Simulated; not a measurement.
# RbAu: the cost of one run

Computed with an electronic-structure code (DFT PBE, scalar-relativistic, plane waves, PAW, unless a step names another level, unless a step's input says otherwise).

**1. Starting point**

It takes space group Pm-3m (No. 221, cubic). The conventional cell has a = 4.192 Å, b = 4.192 Å, c = 4.192 Å, α = 90.00°, β = 90.00°, γ = 90.00°. Rb (site symmetry m-3m) has 8 Au at 3.63 Å in its first shell of neighbours. Au (site symmetry m-3m) is surrounded by 8 Rb at 3.63 Å.

Coordinates:

```xyz
2
Lattice="4.1923 0.0000 0.0000 0.0000 4.1923 0.0000 0.0000 0.0000 4.1923" Properties=species:S:1:pos:R:3 pbc="T T T"
Rb    0.0000    0.0000    0.0000
Au    2.0962    2.0962    2.0962
```

The cell was relaxed beforehand at this level, from a distorted copy of a database structure. At a tolerance of 0.02 Å it has space group Pm-3m (No. 221); it has 36.84 Å³/atom, an uncorrected energy of -0.27 eV/atom over the elements and, on its mesh, gap 0.40 eV.

**2. Seeking the band edges over the whole zone**

input.yaml

```yaml
crystal:
  lattice:
    - [4.1923243878, 0.0, 0.0]
    - [0.0, 4.1923243878, 0.0]
    - [0.0, 0.0, 4.1923243878]
  atoms:
    - { symbol: Rb, position: [0.0, 0.0, 0.0] }
    - { symbol: Au, position: [0.5, 0.5, 0.5] }
basis:
  ecutwfc: 420
kpoints:
  mp_grid: { grid: [8, 8, 8] }
  band_path: { path: [VBM, CBM], npoints: 2 }
hamiltonian:
  xc: pbe
scf:
  occupations: { method: gaussian, width: 0.02 }
output:
  forces: false
  stress: false
  eigenvalues: true
checkpoint:
  read: start.run
  write: ck
  compress: false
  write_wavefunctions: false
  write_every: 100000
```

The run is started by

```sh
dft run input.yaml --threads 1 --pin off --max-ram 2560MiB --backend cpu --events-out ev --progress --plain --runs-dir out
```

What time and memory should one allow on 1 thread of Arm Neoverse N1, shared host?

About 8 s, with a peak of 0.31 GiB.
